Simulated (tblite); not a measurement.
# C6H13AlS: the cost of one run

The runs use tblite 0.8.0 and PySCF 2.14.0, with density-fitted response routines of our own; the level of theory stands in each step. All values are computed, except where a source is named. Atoms count from 0, in the outputs and in this text.

**1. The molecule as given**

21 atoms, charge 0, multiplicity 1; geometry from: force field or distance geometry start.

Bonds of the start (Å): C0–C1 1.34, C1–C2 1.52, C2–C3 1.54, C3–S4 1.78, S4–C5 1.80, C5–C6 1.54, C6–Al7 1.97, Al7–S4 2.19, C0–H8 1.08, C0–H9 1.10, C1–H10 1.08, C2–H11 1.11, C2–H12 1.11, C3–H13 1.10, C3–H14 1.12, C5–H15 1.11, C5–H16 1.11, C6–H17 1.11, C6–H18 1.12, Al7–H19 1.60, Al7–H20 1.60.

**2. Optimising the geometry with GFN2-xTB**

The job: settings as JSON, then the geometry in Å.

```
{"job": {"kind": "relax", "xc": "GFN2-xTB", "basis": "xTB"}, "charge": 0, "multiplicity": 1}
C     -3.211900    -0.492100     1.174800
C     -2.847700    -1.048200     0.014600
C     -1.383900    -1.264300    -0.312600
C     -0.701400     0.075700    -0.630300
S      1.004000    -0.212900    -1.053200
C      1.889900     1.348600    -1.116500
C      2.792300     1.319200     0.135100
Al     2.223700    -0.464900     0.743700
H     -2.480800    -0.155900     1.902100
H     -4.279300    -0.367100     1.403900
H     -3.605700    -1.400100    -0.672000
H     -1.332500    -1.921100    -1.208300
H     -0.888600    -1.773400     0.538200
H     -1.203100     0.569800    -1.476000
H     -0.744800     0.747300     0.265300
H      1.183800     2.205400    -1.064000
H      2.510000     1.404900    -2.034700
H      3.868900     1.339700    -0.122900
H      2.513000     2.110900     0.872000
H      3.352300    -1.581500     0.566100
H      1.332900    -0.423000     2.074600
```

Launch:

```bash
OMP_NUM_THREADS=1 python probes_run.py task.json out
```

One launch serves the whole session: the jobs run in the order shown.

Q: Estimate the wall time and peak memory of this first job on 1 thread of Arm Neoverse N1, shared host.

About 2.6 s, with a peak of 0.18 GiB.
